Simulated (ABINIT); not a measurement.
WAu:

```xyz
2
Lattice="0.0000 2.7480 2.7480 2.7480 0.0000 2.7480 2.7480 2.7480 0.0000" Properties=species:S:1:pos:R:3 pbc="T T T"
W     0.0000    0.0000    0.0000
Au    4.1220    4.1220    4.1220
```

The cell was built by a generator and needn't be a form met in nature.

* Program: ABINIT 10.8.3 (patched build)
* Task: single point
* Functional: PBE
* Potentials or basis: JTH PAW PBE v2.0
* Cutoff: 544 eV
* k mesh: 8 × 8 × 8
* Occupations: fermi-dirac, width 0.05 eV
* Spin: no spin polarisation

On this cell: pressure 33.5 GPa; largest force zero by symmetry; band gap on the k mesh none (metal or under the smearing width).

The same run follows on a disturbed copy (atoms moved at random, drawn with an rms of 0.05 Å):

```
W Au
1.0
     0.00000    2.74798    2.74798
     2.74798    0.00000    2.74798
     2.74798    2.74798    0.00000
W Au
1 1
Direct
  0.00387 0.99702 0.99291
  0.73836 0.75130 0.75806
```

**Question.** What changes?

**Answer.** The energy (extrapolated to zero smearing) moves by +21.8 meV/atom; pressure 33.9 GPa; largest force 1.418 eV/Å; band gap on the k mesh none (metal or under the smearing width).

Forces in eV/Å, atoms in the order of the input:
```
W    1.220 -0.129 -0.711
Au  -1.220  0.129  0.711
```

Stress tensor (GPa, compression positive):
```
33.68 -3.97 -0.51
-3.97 34.09  6.83
-0.51  6.83 33.95
```

Caveats: the atomic spheres overlap; the pressure on the cell as given is tens of GPa (some runs).

Run times: of two timed runs behind this (PBE single point; inputs of 2 atoms), the shorter took 33 s of wall time and the longer 3.3 min, on one thread of Arm Neoverse V2. Launch command: `abinit run.abi > log 2>&1`. The hosts were shared with other jobs, which can slow a run.
